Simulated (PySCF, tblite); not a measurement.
# C₆H₁₃PSi: geometry, infrared bands and NMR shifts

Aim: predict the infrared bands and NMR shifts of C₆H₁₃PSi (`C=CP1CC[SiH2]CC1`).

Programs: tblite 0.8.0 and PySCF 2.14.0, with density-fitted response routines of our own. Each step states its level of theory. These are calculated values for one molecule in the gas phase, unless marked as measured. Atoms are numbered from 0 throughout.

### 1 The starting structure

21 atoms, charge 0, multiplicity 1; geometry from: force field or distance geometry start.

Bonds of the start (Å): C0–C1 1.34, C1–P2 1.83, P2–C3 1.87, C3–C4 1.53, C4–Si5 1.89, Si5–C6 1.89, C6–C7 1.54, C7–P2 1.86, C0–H8 1.08, C0–H9 1.07, C1–H10 1.10, C3–H11 1.11, C3–H12 1.09, C4–H13 1.09, C4–H14 1.11, Si5–H15 1.50, Si5–H16 1.48, C6–H17 1.09, C6–H18 1.10, C7–H19 1.10, C7–H20 1.09.

### 2 Relaxing the molecule with GFN2-xTB

The job: settings as JSON, then the geometry in Å.

```
{"job": {"kind": "relax", "xc": "GFN2-xTB", "basis": "xTB"}, "charge": 0, "multiplicity": 1}
C      3.462100     0.163100    -0.628800
C      2.392900    -0.622600    -0.426300
P      0.730300    -0.073800    -0.956100
C      0.342300     1.184200     0.365800
C     -1.119200     1.637700     0.346300
Si    -2.375000     0.263100     0.667300
C     -1.814200    -1.184600    -0.409400
C     -0.307000    -1.479500    -0.320400
H      3.372500     1.133200    -1.106000
H      4.443300    -0.151200    -0.322800
H      2.545400    -1.598000     0.051200
H      0.584200     0.752400     1.358700
H      0.988400     2.047000     0.232200
H     -1.260100     2.423300     1.087200
H     -1.349500     2.094800    -0.634600
H     -2.305000    -0.129500     2.112500
H     -3.749400     0.696100     0.334200
H     -2.102000    -0.983000    -1.443500
H     -2.374500    -2.074600    -0.089500
H     -0.020600    -1.721200     0.712800
H     -0.093700    -2.360000    -0.931400
```

Command:

```bash
$ OMP_NUM_THREADS=1 python probes_run.py task.json out
```

One launch serves the whole session: the jobs run in the order shown.

The program printed:

```text
step      E/eV     max force
  0    -644.09896    0.989
  1    -644.13056    0.706
  2    -644.14324    0.344
  3    -644.15318    0.304
  4    -644.16532    0.258
  5    -644.17256    0.216
  6    -644.18038    0.190
  7    -644.18524    0.200
  8    -644.18949    0.193
  9    -644.19277    0.141
 10    -644.19554    0.114
 11    -644.19758    0.112
 12    -644.19927    0.101
 13    -644.20077    0.084
 14    -644.20194    0.078
 15    -644.20265    0.050
 16    -644.20310    0.045
 17    -644.20351    0.047
 18    -644.20396    0.053
 19    -644.20435    0.047
 20    -644.20462    0.036
 21    -644.20483    0.033
 22    -644.20501    0.031
 23    -644.20517    0.031
 24    -644.20530    0.030
 25    -644.20539    0.025
 26    -644.20546    0.019
 27    -644.20553    0.017
 28    -644.20558    0.017
 29    -644.20563    0.017
 30    -644.20568    0.016
 31    -644.20572    0.016
 32    -644.20575    0.012
 33    -644.20577    0.012
 34    -644.20579    0.009
```

Hardware: 1 thread of Arm Neoverse V1, shared host.

Step by step: (not every step is listed)

```csv
step,energy from step 0 (eV),largest force (eV/Å)
0,0.0000,0.9888
1,-0.0316,0.7058
2,-0.0443,0.3439
3,-0.0542,0.3039
4,-0.0664,0.2579
5,-0.0736,0.2160
6,-0.0814,0.1898
7,-0.0863,0.1999
8,-0.0905,0.1930
10,-0.0966,0.1144
12,-0.1003,0.1011
14,-0.1030,0.0781
16,-0.1041,0.0448
18,-0.1050,0.0528
20,-0.1057,0.0359
22,-0.1060,0.0315
24,-0.1063,0.0297
26,-0.1065,0.0190
28,-0.1066,0.0168
29,-0.1067,0.0174
30,-0.1067,0.0160
31,-0.1068,0.0162
32,-0.1068,0.0122
33,-0.1068,0.0117
34,-0.1068,0.0086
```

Distances of close pairs at the start and the end, largest changes first:

```csv
bond,before (Å),after (Å),change (Å)
Si5–H15,1.499,1.472,-0.028
C0–C1,1.342,1.324,-0.019
C3–H11,1.109,1.095,-0.015
C4–H14,1.106,1.092,-0.014
Si5–H16,1.479,1.465,-0.013
C4–Si5,1.889,1.903,+0.013
Si5–C6,1.889,1.903,+0.013
C6–C7,1.538,1.526,-0.013
```

The end geometry stands in the next job.

### 3 Harmonic vibrations with GFN2-xTB

The job: settings as JSON, then the geometry in Å.

```
{"job": {"kind": "ir", "xc": "GFN2-xTB", "basis": "xTB"}, "charge": 0, "multiplicity": 1}
C      3.405293     0.154177    -0.620018
C      2.319301    -0.579434    -0.434249
P      0.666434    -0.038138    -0.989102
C      0.338738     1.179351     0.386575
C     -1.104742     1.669480     0.348416
Si    -2.334346     0.254049     0.671628
C     -1.803711    -1.219823    -0.408110
C     -0.302536    -1.473394    -0.310007
H      3.356023     1.117940    -1.101256
H      4.383257    -0.168094    -0.298202
H      2.383599    -1.560326     0.023756
H      0.568818     0.710546     1.348475
H      1.035194     2.012133     0.244928
H     -1.235704     2.464996     1.085095
H     -1.299365     2.114814    -0.629447
H     -2.251322    -0.136192     2.088034
H     -3.697136     0.672305     0.331705
H     -2.060356    -1.026525    -1.451883
H     -2.344438    -2.122775    -0.116405
H     -0.008010    -1.653941     0.729260
H     -0.023910    -2.354206    -0.899664
```

The program printed:

```text
mode    cm-1     km/mol
  1     -33.8      0.05
  2      84.5      0.53
  3     139.3      0.15
  4     181.7      0.70
  5     185.8      1.40
  6     220.1      2.36
  7     299.2      0.00
  8     311.8      0.32
  9     346.0      0.84
 10     380.1      6.17
 11     503.4     65.03
 12     537.0     13.01
 13     571.5      1.15
 14     638.2     44.31
 15     651.1      2.06
 16     688.3     62.20
 17     695.6     16.01
 18     708.0     19.16
 19     732.2    145.21
 20     760.3    146.36
 21     799.6    165.41
 22     808.8    116.82
 23     832.9      8.83
 24     891.6      9.88
 25     901.0     10.71
 26     999.7      7.71
 27    1002.0      8.95
 28    1056.2     14.31
 29    1060.0      6.77
 30    1061.8      2.15
 31    1082.5     28.44
 32    1136.2      3.18
 33    1147.9      6.04
 34    1238.7     11.76
 35    1255.1      4.69
 36    1265.1      1.61
 37    1285.7      2.04
 38    1289.7      4.67
 39    1399.1      0.35
 40    1448.9      1.00
 41    1457.9      1.23
 42    1475.2      1.46
 43    1477.9      0.68
 44    1654.7      0.68
 45    2198.0    323.04
 46    2246.6    375.51
 47    2907.3     23.58
 48    2918.4     37.35
 49    2922.7     22.57
 50    2934.0     20.29
 51    2957.1     43.90
 52    2958.5     70.41
 53    2974.7     40.76
 54    2975.7     28.18
 55    3008.9     23.66
 56    3080.0     28.44
 57    3104.2     39.78
```

Which atoms move in the most intense modes:

```csv
cm⁻¹,km/mol,atoms
503,65.0,"H16 30 %, Si5 22 %, H15 16 %"
732,145.2,"P2 27 %, C7 19 %, C3 16 %"
760,146.4,"H15 46 %, H16 33 %"
800,165.4,"H13 11 %, C4 10 %, H16 10 %, H18 10 %"
809,116.8,"Si5 25 %, C6 13 %, C4 12 %"
2198,323.0,H15 97 %
2247,375.5,H16 97 %
2958,70.4,"H13 48 %, H18 25 %, H14 12 %"
```

### 4 Chemical shifts: PBE0/pcSseg-1

Settings changed since step 3:

```diff
@@ -1,2 +1,2 @@
-{"job": {"kind": "ir", "xc": "GFN2-xTB", "basis": "xTB"}, "charge": 0, "multiplicity": 1}
+{"job": {"kind": "nmr", "xc": "PBE0", "basis": "pcSseg-1"}, "charge": 0, "multiplicity": 1}
 C      3.405293     0.154177    -0.620018
```

With the program's defaults for keys left out, this is: GIAO PBE0/pcSseg-1 NMR shielding, non-relativistic, gas phase.

The program printed:

```text
coarse grid: 17824 points
cycle   1  E = -866.5818720253  dE =  7.411e-01  |g| = 4.723e-01  |ddm| = 4.179e+00
cycle   2  E = -866.5647570142  dE =  1.712e-02  |g| = 5.392e-01  |ddm| = 8.988e-01
cycle   3  E = -866.6401959937  dE = -7.544e-02  |g| = 5.852e-02  |ddm| = 5.256e-01
cycle   4  E = -866.6409295992  dE = -7.336e-04  |g| = 2.706e-02  |ddm| = 9.944e-02
cycle   5  E = -866.6411267678  dE = -1.972e-04  |g| = 5.108e-03  |ddm| = 3.390e-02
cycle   6  E = -866.6411336712  dE = -6.903e-06  |g| = 1.610e-03  |ddm| = 7.788e-03
final grid: 160936 points
cycle   7  E = -866.6907204887  dE = -4.355e-05  |g| = 9.892e-03  |ddm| = 3.763e-02
cycle   8  E = -866.6907059780  dE =  1.451e-05  |g| = 1.246e-02  |ddm| = 2.002e-02
cycle   9  E = -866.6907455401  dE = -3.956e-05  |g| = 1.165e-03  |ddm| = 1.175e-02
cycle  10  E = -866.6907458725  dE = -3.324e-07  |g| = 3.313e-04  |ddm| = 1.426e-03
cycle  11  E = -866.6907458981  dE = -2.563e-08  |g| = 1.085e-04  |ddm| = 3.938e-04
cycle  12  E = -866.6907459009  dE = -2.746e-09  |g| = 4.078e-05  |ddm| = 1.408e-04
cycle  13  E = -866.6907459013  dE = -4.404e-10  |g| = 5.252e-06  |ddm| = 4.692e-05
converged SCF energy = -866.6907459013

GIAO shielding tensors (ppm)
atom      isotropic    diamagn.    paramagn.     s11        s22        s33       span
  0 C       52.585     253.157    -200.572    -68.977     61.325    165.407    234.384
  1 C       33.938     263.446    -229.508    -86.568     40.168    148.215    234.783
  2 P      373.562     968.427    -594.865    310.746    388.250    421.691    110.945
  3 C      150.730     253.346    -102.616    133.471    152.422    166.298     32.827
  4 C      177.653     251.280     -73.627    166.682    177.686    188.592     21.910
  5 Si     396.470     879.082    -482.613    375.159    392.984    421.266     46.108
  6 C      178.390     250.788     -72.398    166.244    180.573    188.352     22.108
  7 C      156.453     254.222     -97.769    144.528    157.649    167.182     22.654
  8 H       25.948      31.814      -5.867     21.500     24.617     31.726     10.226
  9 H       25.600      28.162      -2.562     22.114     24.829     29.857      7.744
 10 H       25.091      32.914      -7.823     21.391     23.867     30.016      8.625
 11 H       29.974      33.879      -3.905     26.773     29.724     33.426      6.652
 12 H       29.746      33.420      -3.674     24.301     29.016     35.920     11.619
 13 H       30.517      29.455       1.062     25.082     27.792     38.678     13.596
 14 H       30.584      30.811      -0.226     26.616     28.821     36.315      9.699
 15 H       27.649      28.860      -1.211     24.470     25.354     33.124      8.654
 16 H       27.700      28.133      -0.433     24.402     24.883     33.814      9.411
 17 H       30.646      30.434       0.212     26.666     28.643     36.629      9.963
 18 H       30.490      28.937       1.553     24.988     27.798     38.682     13.694
 19 H       30.086      34.072      -3.986     26.636     29.284     34.338      7.702
 20 H       29.493      32.254      -2.761     23.997     28.332     36.149     12.152
```

Wall time 39 s (1 thread of Arm Neoverse V1, shared host); peak memory 1 GiB.

The references, computed at this level on geometries of the same kind, shield at (ppm): 1H TMS 31.72, 13C TMS 186.9, 29Si TMS 349.2, 31P H3PO4 318.4. Their shielding less the atom's gives the shift. The references are single molecules in the gas phase. Atoms listed in one row are averaged.

```csv
atoms,environment,σ (ppm),δ (ppm),δ scaled to CDCl3
C1,alkene CH,33.9,153.0,147.4
C0,terminal =CH2 carbon,52.6,134.3,129.2
"C3, C7",sp3 CH2 bonded to P,153.6,33.3,30.6
"C4, C6",sp3 CH2 bonded to Si,178.0,8.9,6.8
H10,hydrogen on an alkene CH,25.09,6.63,6.35
H9,hydrogen on a terminal =CH2 carbon,25.60,6.12,5.87
H8,hydrogen on a terminal =CH2 carbon,25.95,5.77,5.54
"H15, H16","hydrogen on a silicon bonded to 2 C, in a 6-membered ring",27.67,4.04,–
"H11, H12, H19, H20",hydrogen on an sp3 CH2 bonded to P,29.82,1.89,1.89
"H13, H14, H17, H18",hydrogen on an sp3 CH2 bonded to Si,30.56,1.16,1.20
P2,"phosphorus bonded to 3 C, in a 6-membered ring",373.6,-55.2,–
Si5,"silicon bonded to 2 C, 2 H, in a 6-membered ring",396.5,-47.3,–
```

The scaled column applies a straight-line fit of computed shieldings to shifts measured in CDCl3 (root-mean-square error 0.16 ppm for H, 1.9 ppm for C).

Charges from the same density, by scheme (e):

```csv
atoms,Mulliken,IAO,Hirshfeld,ESP fit
C0,-0.12,-0.30,-0.10,-0.74
C1,-0.44,-0.33,-0.09,0.28
P2,0.39,0.48,0.15,-0.33
"C3, C7",-0.43,-0.42,-0.11,0.02
"C4, C6",-0.51,-0.54,-0.16,-0.31
Si5,0.66,0.75,0.34,0.50
```

Mayer bond orders: C0–C1 1.96, C1–P2 0.94, P2–C3 0.94, C3–C4 1.03, C4–Si5 0.91, Si5–C6 0.91, C6–C7 1.03, C7–P2 0.94.

Ring of atoms P2, C3, C4, Si5, C6, C7: NICS(0) -2.8, NICS(1) -2.3, NICS(1)zz 4.5 ppm.

### 5 What came out

| quantity | value |
| --- | --- |
| strongest single infrared mode (GFN2-xTB) | 2247 cm⁻¹, 376 km/mol |
| zero-point energy (GFN2-xTB) | 105.6 kcal/mol |
| 13C shifts against TMS (PBE0/pcSseg-1) | 153.0, 134.3, 33.3, 8.9 ppm |
| 1H shifts against TMS (PBE0/pcSseg-1) | 6.63, 6.12, 5.77, 4.04, 1.89, 1.16 ppm |
| 31P shifts against H3PO4 (PBE0/pcSseg-1) | -55.2 ppm |
| 29Si shifts against TMS (PBE0/pcSseg-1) | -47.3 ppm |

The optimisation took 34 steps and gained 0.107 eV; among the bonded pairs, Si5–H15 changed most, from 1.499 to 1.472 Å. The lowest mode is imaginary (34i cm⁻¹), so the xTB geometry is not a minimum. The strongest single mode, at 2247 cm⁻¹, moves mainly H16. GFN2-xTB is a fitted tight-binding method: band positions and strengths are rough. Its intensities can rank the bands wrongly. The most deshielded carbon is C1 (alkene CH), at 153.0 ppm: as expected for a trigonal carbon in a double bond. H10 (hydrogen on an alkene CH) lies farthest downfield among hydrogen, at 6.63 ppm; attached to an sp2 carbon and in the plane of the double bond.
